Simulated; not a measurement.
# Ti2C3: one candidate structure, part 3 of 3

Aim: relax Ti2C3 from this start, A-type sesquioxide type (P-3m1, No. 164), and see where it ends.

DFT PBE, scalar-relativistic, plane waves, PAW. The steps go on from the part before.

## (5) Changing settings: xc rpbe, ecutwfc left out

The input, input.yaml:

```yaml
crystal:
  lattice:
    - [2.8709618791, 0.0, 0.0]
    - [-1.4354809396, 2.4863259206, 0.0]
    - [0.0, 0.0, 6.3620425386]
  atoms:
    - { symbol: Ti, position: [0.3333333333, 0.6666666667, 0.1903735628] }
    - { symbol: Ti, position: [0.6666666667, 0.3333333333, 0.8096264372] }
    - { symbol: C, position: [0.0, 0.0, 0.0] }
    - { symbol: C, position: [0.3333333333, 0.6666666667, 0.5400780309] }
    - { symbol: C, position: [0.6666666667, 0.3333333333, 0.4599219691] }
kpoints:
  mp_grid: { grid: [18, 18, 6] }
hamiltonian:
  xc: rpbe
scf:
  occupations: { method: gaussian, width: 0.1 }
output:
  forces: true
  eigenvalues: true
  stress: true
relax:
  adjacent_minimum: "off"
  f_tol: 0.01
  max_steps: 80
  cell: { stress_tol: 0.05 }
```

Launch:

```console
$ dft run input.yaml --threads 1 --pin off --max-ram 2560MiB --backend cpu --events-out ev --progress --plain --runs-dir out
```

Output:

```text
Warning: RAYON_NUM_THREADS=1 ignored (pool sized by the plan → 1); use --threads N
Engine: dft, x86_64-unknown-linux-gnu
Pseudopotentials: kind: paw
Pseudopotential: Ti, paw, valence charge 12, recommended cutoff 420 eV (normal), Ti.paw
Pseudopotential: C, paw, valence charge 4, recommended cutoff 420 eV (normal), C.paw
Functional definition: RPBE
  parameter kappa = 0.804
  parameter beta = 0.06672455060314922
  exchange = rpbe_x(kappa = kappa, mu = beta*pi^2/3)
  correlation = pbe_c(beta = beta)
Crystal: 5 atoms, lattice volume = 45.413 Å³
Basis set: ecut = 420 eV, 897 PW (Γ), exchange–correlation on 40×40×90 points (8 copies of the dense FFT grid, shifted against one another)
Bands: 23, of which v1, the nominal top of the filled ones, is band 18 counted from 1 (17 counted from 0)
Symmetry: 12 space group operations
Space group: P-3m1 (ITA 164), of the structure as read, at distance tolerance 3.6e-5 Å
k-points: 202 of 1944
Non-local potential: Ti, projectors of the file, l = 0: 3, l = 1: 2, l = 2: 3, l = 3: 1
Non-local potential: C, projectors of the file, l = 0: 2, l = 1: 2, l = 2: 1
PAW form: soft (Blöchl's): semilocal exchange-correlation on the pseudo side does not see the compensation charge
PAW frozen core: Ti, regenerated for the run's functional, and the local potential with it (the file was generated under x = pbe(κ = 0.804, μ = 0.2195149727645171), c = pbe(β = 0.06672455060314922))
PAW frozen core: C, regenerated for the run's functional, and the local potential with it (the file was generated under x = pbe(κ = 0.804, μ = 0.2195149727645171), c = pbe(β = 0.06672455060314922))
PAW one-centre angular grid: Ti, 590 points (default); XC on 64 Gauss nodes
PAW one-centre angular grid: C, 110 points (default); XC on 64 Gauss nodes
Initial density: superposition of atomic densities (neutral atoms: chi_scale 0, normalization atom), corrected by the library's trained network
Initial wavefunctions: pseudopotential atomic-orbital guess
Functional: x = rpbe, c = pbe(β = 0.06672455060314922)
SCF iter   1: F=—  HF=-5765.595519 eV  |F-HF|=—  |Δ(HF+E_count)|=         —  Δρ=1.42e-2  dr2=2.24e-1  ethr=1.77e-3  ⟨swp⟩=4.5  Hψ=19232  notcnv=0
preconditioner: auto → Kerker (q_TF=auto, 2.625 Å⁻¹)  [metal: Δε(μ)=0.028 eV  Ē_g=8.355 eV  σ=0.100 eV  W_gap=0.15  n_scr=10 (ndim 8)  ℏωp=24.6 eV  f_vac=0.000  D(μ)=0.66/eV (n_scr^D=2)]
SCF iter   2: F=—  HF=-5765.566976 eV  |F-HF|=—  |Δ(HF+E_count)|=   2.85e-2  Δρ=6.97e-3  dr2=8.10e-2  ethr=6.22e-4  ⟨swp⟩=2.0  Hψ=7105  notcnv=0  defer=138
SCF iter   3: F=—  HF=-5765.553491 eV  |F-HF|=—  |Δ(HF+E_count)|=   1.35e-2  Δρ=2.23e-3  dr2=8.89e-3  ethr=2.25e-4  ⟨swp⟩=2.0  Hψ=5941  notcnv=0  defer=138
SCF iter   4: F=—  HF=-5765.551980 eV  |F-HF|=—  |Δ(HF+E_count)|=   1.51e-3  Δρ=8.70e-4  dr2=6.80e-4  ethr=2.47e-5  ⟨swp⟩=1.2  Hψ=6204  notcnv=0  defer=130
SCF iter   5: F=—  HF=-5765.551880 eV  |F-HF|=—  |Δ(HF+E_count)|=   1.01e-4  Δρ=2.27e-4  dr2=3.29e-5  ethr=1.89e-6  ⟨swp⟩=2.0  Hψ=6000  notcnv=0  defer=129
SCF iter   6: F=—  HF=-5765.551877 eV  |F-HF|=—  |Δ(HF+E_count)|=   2.81e-6  Δρ=7.01e-5  dr2=3.07e-6  ethr=9.13e-8  ⟨swp⟩=2.0  Hψ=6504  notcnv=0  defer=129
SCF iter   7: F=—  HF=-5765.551878 eV  |F-HF|=—  |Δ(HF+E_count)|=   6.67e-7  Δρ=2.04e-5  dr2=1.93e-7  ethr=8.52e-9  ⟨swp⟩=2.0  Hψ=6899  notcnv=0  defer=129
SCF iter   8: F=-5765.551878 eV  HF=-5765.551878 eV  |F-HF|=3.15e-9  |Δ(HF+E_count)|=   6.36e-8  Δρ=4.37e-6  dr2=1.24e-8  ethr=2.78e-10  ⟨swp⟩=6.9  Hψ=16968  notcnv=0
SCF 1 converged in 8 iterations: F = -5765.551878 eV  dr2 = 1.24e-8
relax step   1: F+E_penalty+E_count = -5765.55187770 eV  Δ(F+E_penalty+E_count) = +0.000e0 eV  max|allowed force component| = 2.022e-1 eV/Å  Δτ_max = 0.0000 Å  P = +4.651 GPa  Ω = 45.413 Å³  (8 SCF iters, dr2 threshold 1.00e-7 eV, accepted)
Crystal: 5 atoms, lattice volume = 45.953 Å³
Initial density: handed on by an earlier stage of this run
Initial wavefunctions: those handed on with the density
iter 1 solved again at ethr=6.21e-5 eV; its pass at ethr=3.10e-3 eV (dr2=2.23e-2 eV) is discarded
SCF iter   1: F=—  HF=-5765.565748 eV  |F-HF|=—  |Δ(HF+E_count)|=         —  Δρ=3.62e-3  dr2=2.11e-2  ethr=6.21e-5  ⟨swp⟩=1.0  Hψ=23490  notcnv=0
preconditioner: auto → Kerker (q_TF=auto, 2.620 Å⁻¹)  [metal: Δε(μ)=0.032 eV  Ē_g=8.439 eV  σ=0.100 eV  W_gap=0.18  n_scr=10 (ndim 8)  ℏωp=24.5 eV  f_vac=0.000  D(μ)=0.64/eV (n_scr^D=2)]
SCF iter   2: F=—  HF=-5765.563405 eV  |F-HF|=—  |Δ(HF+E_count)|=   2.34e-3  Δρ=1.61e-3  dr2=7.17e-3  ethr=5.85e-5  ⟨swp⟩=1.7  Hψ=4853  notcnv=0
SCF iter   3: F=—  HF=-5765.562293 eV  |F-HF|=—  |Δ(HF+E_count)|=   1.11e-3  Δρ=5.84e-4  dr2=9.16e-4  ethr=1.99e-5  ⟨swp⟩=2.0  Hψ=5398  notcnv=0
SCF iter   4: F=—  HF=-5765.562116 eV  |F-HF|=—  |Δ(HF+E_count)|=   1.77e-4  Δρ=2.25e-4  dr2=6.33e-5  ethr=2.55e-6  ⟨swp⟩=2.0  Hψ=5464  notcnv=0
SCF iter   5: F=—  HF=-5765.562077 eV  |F-HF|=—  |Δ(HF+E_count)|=   3.90e-5  Δρ=7.08e-5  dr2=1.92e-6  ethr=1.76e-7  ⟨swp⟩=2.0  Hψ=6003  notcnv=0
SCF iter   6: F=-5765.562078 eV  HF=-5765.562078 eV  |F-HF|=1.65e-8  |Δ(HF+E_count)|=   9.41e-7  Δρ=1.87e-5  dr2=1.72e-7  ethr=1.39e-9  ⟨swp⟩=5.6  Hψ=20370  notcnv=0
SCF 2 converged in 6 iterations: F = -5765.562078 eV  dr2 = 1.72e-7
relax step   2: F+E_penalty+E_count = -5765.56207805 eV  Δ(F+E_penalty+E_count) = -1.020e-2 eV  max|allowed force component| = 1.171e-1 eV/Å  Δτ_max = 0.0033 Å  P = +1.228 GPa  Ω = 45.953 Å³  energy of the carried Pulay correction = -1.100e-3 eV  (6 SCF iters, dr2 threshold 5.00e-7 eV, accepted)
Crystal: 5 atoms, lattice volume = 46.196 Å³
Basis set: ecut = 420 eV, 909 PW (Γ), exchange–correlation on 40×40×90 points (8 copies of the dense FFT grid, shifted against one another)
iter 1 solved again at ethr=4.83e-6 eV; its pass at ethr=3.10e-3 eV (dr2=1.74e-3 eV) is discarded
SCF iter   1: F=—  HF=-5765.563507 eV  |F-HF|=—  |Δ(HF+E_count)|=         —  Δρ=1.13e-3  dr2=1.71e-3  ethr=4.83e-6  ⟨swp⟩=1.7  Hψ=24250  notcnv=0
preconditioner: auto → Kerker (q_TF=auto, 2.617 Å⁻¹)  [metal: Δε(μ)=0.039 eV  Ē_g=8.402 eV  σ=0.100 eV  W_gap=0.22  n_scr=10 (ndim 8)  ℏωp=24.4 eV  f_vac=0.000  D(μ)=0.65/eV (n_scr^D=2)]
SCF iter   2: F=—  HF=-5765.563331 eV  |F-HF|=—  |Δ(HF+E_count)|=   1.75e-4  Δρ=6.19e-4  dr2=7.02e-4  ethr=4.75e-6  ⟨swp⟩=1.1  Hψ=4675  notcnv=0
SCF iter   3: F=—  HF=-5765.563212 eV  |F-HF|=—  |Δ(HF+E_count)|=   1.20e-4  Δρ=1.99e-4  dr2=8.27e-5  ethr=1.95e-6  ⟨swp⟩=2.0  Hψ=5260  notcnv=0
SCF iter   4: F=—  HF=-5765.563171 eV  |F-HF|=—  |Δ(HF+E_count)|=   4.07e-5  Δρ=7.50e-5  dr2=5.81e-6  ethr=2.30e-7  ⟨swp⟩=2.1  Hψ=5582  notcnv=0
iter 5 did not close the SCF: its close was put off for the readings that it lacked (scf_convergence_deferred on its scf_iter line)
SCF iter   5: F=-5765.563171 eV  HF=-5765.563171 eV  |F-HF|=4.76e-8  |Δ(HF+E_count)|=   3.79e-7  Δρ=2.57e-5  dr2=2.73e-7  ethr=1.61e-8  ⟨swp⟩=2.0  Hψ=6208  notcnv=0
SCF iter   6: F=-5765.563171 eV  HF=-5765.563171 eV  |F-HF|=1.58e-9  |Δ(HF+E_count)|=   4.64e-8  Δρ=6.12e-6  dr2=1.66e-8  ethr=7.59e-10  ⟨swp⟩=2.1  Hψ=16478  notcnv=0
SCF 3 converged in 6 iterations: F = -5765.563171 eV  dr2 = 1.66e-8
relax step   3: F+E_penalty+E_count = -5765.56317079 eV  Δ(F+E_penalty+E_count) = -1.093e-3 eV  max|allowed force component| = 3.825e-2 eV/Å  Δτ_max = 0.0044 Å  P = -0.074 GPa  Ω = 46.196 Å³  energy of the carried Pulay correction = -1.592e-3 eV  (6 SCF iters, dr2 threshold 5.00e-7 eV, accepted)
[... 11 lines left out ...]
relax step   4: F+E_penalty+E_count = -5765.56334403 eV  Δ(F+E_penalty+E_count) = -1.732e-4 eV  max|allowed force component| = 3.435e-2 eV/Å  Δτ_max = 0.0038 Å  P = +0.141 GPa  Ω = 46.138 Å³  energy of the carried Pulay correction = -1.474e-3 eV  (6 SCF iters, dr2 threshold 9.14e-8 eV, accepted)
[... 11 lines left out ...]
relax step   5: F+E_penalty+E_count = -5765.56336732 eV  Δ(F+E_penalty+E_count) = -2.329e-5 eV  max|allowed force component| = 1.137e-3 eV/Å  Δτ_max = 0.0016 Å  P = -0.001 GPa  Ω = 46.172 Å³  energy of the carried Pulay correction = -1.543e-3 eV  (6 SCF iters, dr2 threshold 1.29e-7 eV, accepted)
[... 11 lines left out ...]
relax step   6: F+E_penalty+E_count = -5765.56497672 eV  Δ(F+E_penalty+E_count) = -1.609e-3 eV  max|allowed force component| = 1.190e-3 eV/Å  Δτ_max = 0.0000 Å  P = +0.038 GPa  Ω = 46.172 Å³  stress off target by 5.75e-2 GPa  SCF on the basis re-selected at this cell (its energy is not comparable with the rows above)  (6 SCF iters)
[... 13 lines left out ...]
relax step   7: F+E_penalty+E_count = -5765.56496412 eV  Δ(F+E_penalty+E_count) = +1.260e-5 eV  max|allowed force component| = 3.962e-4 eV/Å  Δτ_max = 0.0001 Å  P = -0.001 GPa  Ω = 46.178 Å³  energy of the carried Pulay correction = -1.367e-5 eV  (6 SCF iters, dr2 threshold 8.27e-9 eV, accepted)
iter 1 solved again at ethr=4.11e-9 eV; its pass at ethr=3.10e-3 eV (dr2=1.48e-6 eV) is discarded
SCF iter   1: F=—  HF=-5765.565012 eV  |F-HF|=—  |Δ(HF+E_count)|=         —  Δρ=3.78e-6  dr2=1.92e-9  ethr=4.11e-9  ⟨swp⟩=3.4  Hψ=32761  notcnv=0
SCF iter   2: F=—  HF=-5765.564982 eV  |F-HF|=—  |Δ(HF+E_count)|=   2.99e-5  Δρ=1.35e-6  dr2=2.42e-10  ethr=5.34e-12  ⟨swp⟩=3.0  Hψ=10132  notcnv=0
SCF iter   3: F=—  HF=-5765.564982 eV  |F-HF|=—  |Δ(HF+E_count)|=  2.35e-10  Δρ=9.20e-7  dr2=1.08e-10  ethr=1.00e-12  ⟨swp⟩=1.0  Hψ=4648  notcnv=0
iter 4 did not close the SCF: its close was put off for the readings that it lacked (scf_convergence_deferred on its scf_iter line)
SCF iter   4: F=-5765.564982 eV  HF=-5765.564982 eV  |F-HF|=9.09e-13  |Δ(HF+E_count)|=  2.11e-10  Δρ=9.20e-8  dr2=2.73e-12  ethr=1.00e-12  ⟨swp⟩=2.4  Hψ=7259  notcnv=0
iter 5 did not close the SCF: its close was put off for the readings that it lacked (scf_convergence_deferred on its scf_iter line)
SCF iter   5: F=-5765.564982 eV  HF=-5765.564982 eV  |F-HF|=0.00e0  |Δ(HF+E_count)|=  9.09e-13  Δρ=3.53e-8  dr2=5.86e-13  ethr=1.00e-12  ⟨swp⟩=1.0  Hψ=4646  notcnv=0
iter 6 did not close the SCF: its close was put off for the readings that it lacked (scf_convergence_deferred on its scf_iter line)
SCF iter   6: F=-5765.564982 eV  HF=-5765.564982 eV  |F-HF|=2.73e-12  |Δ(HF+E_count)|=  2.73e-12  Δρ=7.09e-9  dr2=7.43e-14  ethr=1.00e-12  ⟨swp⟩=1.0  Hψ=4646  notcnv=0
iter 7 did not close the SCF: its close was put off for the readings that it lacked (scf_convergence_deferred on its scf_iter line)
SCF iter   7: F=-5765.564982 eV  HF=-5765.564982 eV  |F-HF|=1.82e-12  |Δ(HF+E_count)|=  2.73e-12  Δρ=3.45e-9  dr2=9.63e-15  ethr=1.00e-12  ⟨swp⟩=1.0  Hψ=4646  notcnv=0
SCF iter   8: F=-5765.564982 eV  HF=-5765.564982 eV  |F-HF|=1.82e-12  |Δ(HF+E_count)|=    0.00e0  Δρ=5.00e-9  dr2=4.70e-15  ethr=1.00e-12  ⟨swp⟩=1.5  Hψ=10208  notcnv=0
SCF 8 converged in 8 iterations: F = -5765.564982 eV  dr2 = 4.70e-15
relax step   8: F+E_penalty+E_count = -5765.56498245 eV  Δ(F+E_penalty+E_count) = -1.833e-5 eV  max|allowed force component| = 3.908e-4 eV/Å  Δτ_max = 0.0000 Å  P = -0.000 GPa  Ω = 46.178 Å³  stress off target by 7.03e-4 GPa  SCF on the basis re-selected at this cell (its energy is not comparable with the rows above)  (8 SCF iters)
basis re-selected at this cell: Δ(F+E_penalty+E_count) = -1.833e-5 eV, ΔP = +0.000 GPa vs the last step (what re-selecting the basis moved, of the pressure what is left beyond the Pulay correction that the steps carried, after the strain that the cell walked since its last selection, with what the two solves' SCF thresholds leave and, on support functions, any second-order correction that the steps lacked; it is no measure of the basis error at this ecutwfc). This SCF's stress stands 7.03e-4 GPa from its target on what of the cell is left free (relax.cell.stress_tol is 5.00e-2 GPa) and its largest allowed force component is 3.91e-4 eV/Å (relax.f_tol is 1.00e-2 eV/Å): within both
SCF converged after 8 iterations
Free energy (F): -5765.564982 eV
Harris-Foulkes:  -5765.564982 eV  (|F-HF|=1.82e-12)
Internal energy: -5765.561734 eV  (E = F + TS)
E sigma→0 (E₀):  -5765.563358 eV
Entropy (-TS):   -0.003249 eV (-0.650 meV/atom)
Fermi energy:    15.799563 eV
--- Per-component energies (eV) ---
  E_band       = -188.122456
  E_kinetic    = 814.440032
  E_local      = -1735.450343  (includes V_loc(G=0)·N_el)
  E_nonlocal   = 87.932084
  E_hartree    = 714.818894
  E_xc         = -342.766693
  E_vxc        = -427.189744  (∫ρ·V_xc dr)
  E_paw        = -2403.033518  (= ΣΔE_a)
  E_vpaw       = -357.492532  (= ΣTr[D̂ρ^β])
  E_aug_tail   = 0.000256  (compensation charges beyond the density's cutoff)
  E_ewald      = -2901.353464
  E_core_change = -0.148983  (= ΣΔE_core)
  E_smearing   = -0.003249  (= −TS)
  E_closure    = -0.000000  (closes the sum)
  Σ components = -5765.564982   (vs F -5765.564982, Δ=0.00e0)
--- Forces (eV/Å), atoms counted from 1 ---
  atom   1  Ti    -0.00000000    -0.00000000    -0.00039082
  atom   2  Ti     0.00000000     0.00000000     0.00039082
  atom   3  C      0.00000000     0.00000000     0.00000000
  atom   4  C      0.00000000     0.00000000     0.00015166
  atom   5  C     -0.00000000    -0.00000000    -0.00015166
  max |Σ_I F_I| component: 1.11e-16 eV/Å
--- Stress (GPa, compression-positive) ---
       -0.000270      -0.000000       0.000000
       -0.000000      -0.000270       0.000000
        0.000000       0.000000      -0.000703
  P = ⅓ Tr σ = -0.0004 GPa (-0.004 kbar)
--- Band table (eV; the first three rows and the last of 202) ---
  k-point 0: bands = ["-41.2687", "-41.2101", "-17.8176", "-17.4114", "-17.1662", "-17.1662", "-17.1367", "-17.1367", "-2.0779", "3.9186", "7.0981", "11.2091", "11.7605", "11.7605", "13.3448", "13.3448", "13.4133", "16.3173", "16.3173", "16.4500", "17.5586", "17.5586", "17.9292"]
  k-point 1: bands = ["-41.2685", "-41.2102", "-17.8112", "-17.4185", "-17.1660", "-17.1660", "-17.1369", "-17.1369", "-2.0618", "3.8064", "7.3302", "10.8666", "11.7218", "11.7218", "13.4479", "13.4479", "13.6648", "16.2218", "16.2218", "16.5222", "17.6529", "17.6529", "17.7602"]
  k-point 2: bands = ["-41.2682", "-41.2105", "-17.7975", "-17.4335", "-17.1656", "-17.1656", "-17.1373", "-17.1373", "-2.0291", "3.6057", "7.8556", "10.2048", "11.6534", "11.6534", "13.6616", "13.6616", "14.0537", "16.0367", "16.0367", "16.7071", "17.4152", "17.4152", "17.9024"]
  k-point 201: bands = ["-41.1304", "-41.1304", "-17.6627", "-17.6336", "-17.6336", "-17.5396", "-17.4032", "-17.4032", "2.8561", "2.8561", "5.6270", "6.7737", "10.9916", "10.9916", "11.5025", "11.5025", "12.3061", "14.7277", "17.5901", "17.6304", "17.6304", "18.5738", "18.5738"]
--- Relaxed structure (6 steps of the walk, 6 accepted, 2 SCFs on fresh bases) ---
  F+E_penalty+E_count = -5765.56498245 eV   max|allowed force component| = 3.908e-4 eV/Å   (the final SCF, on the basis selected at the relaxed cell)
  cell:  # Å, volume = 46.1782 Å³
    - [2.886696922926812, 2.902576963455161e-11, 1.2045459424270593e-29]
    - [-1.443348461488543, 2.499952868266476, -1.0371047020593572e-18]
    - [5.338316404405772e-29, -2.6537567648639995e-18, 6.398882478594749]
  atoms:
    - { symbol: Ti, position: [0.33333333333333337, 0.6666666666666667, 0.19105605359005903] }
    - { symbol: Ti, position: [0.6666666666666667, 0.3333333333333334, 0.808943946409941] }
    - { symbol: C, position: [2.1601383939733274e-34, -7.780380604136617e-35, 2.0450077142503763e-20] }
    - { symbol: C, position: [0.33333333333333337, 0.6666666666666667, 0.5412766817031361] }
    - { symbol: C, position: [0.6666666666666667, 0.3333333333333334, 0.458723318296864] }
```

It took 2.5 min on 1 thread of Intel Xeon Platinum 8259CL at 2.50GHz (Skylake/Cascade Lake), shared host; peak memory 0.53 GiB.

```csv
run,ending,energy change,pressure (GPa),gap (eV),force (eV/Å),cycles,time
step 4,converged,-,0.0,0.00,0.00,-,2.3 min
variant,converged,not comparable,0.0,0.00,0.00,-,2.5 min
```

A change of functional puts the total energy on another scale; the final volume goes from 45.34 to 46.18 Å³.

## (6) Results

This closing draws on all 3 parts. Changes of volume or cell count from the first structure of part 1.

Formation energies count from the elements, computed with the same settings in runs not shown here.

| quantity | value |
| --- | --- |
| cell | a = 2.868 Å, b = 2.868 Å, c = 6.366 Å, α = 90.00°, β = 90.00°, γ = 120.00° |
| space group | P-3m1 (No. 164) |
| volume | 9.07 Å³/atom |
| gap on the mesh | none (metal) |
| formation energy from the elements | -0.206 eV/atom |

What this shows: The space group stayed P-3m1, and from the first guess the volume went from 10.12 to 9.07 Å³/atom. With -0.21 eV/atom it lies under the elements, which doesn't yet make it stable against other compounds of them.
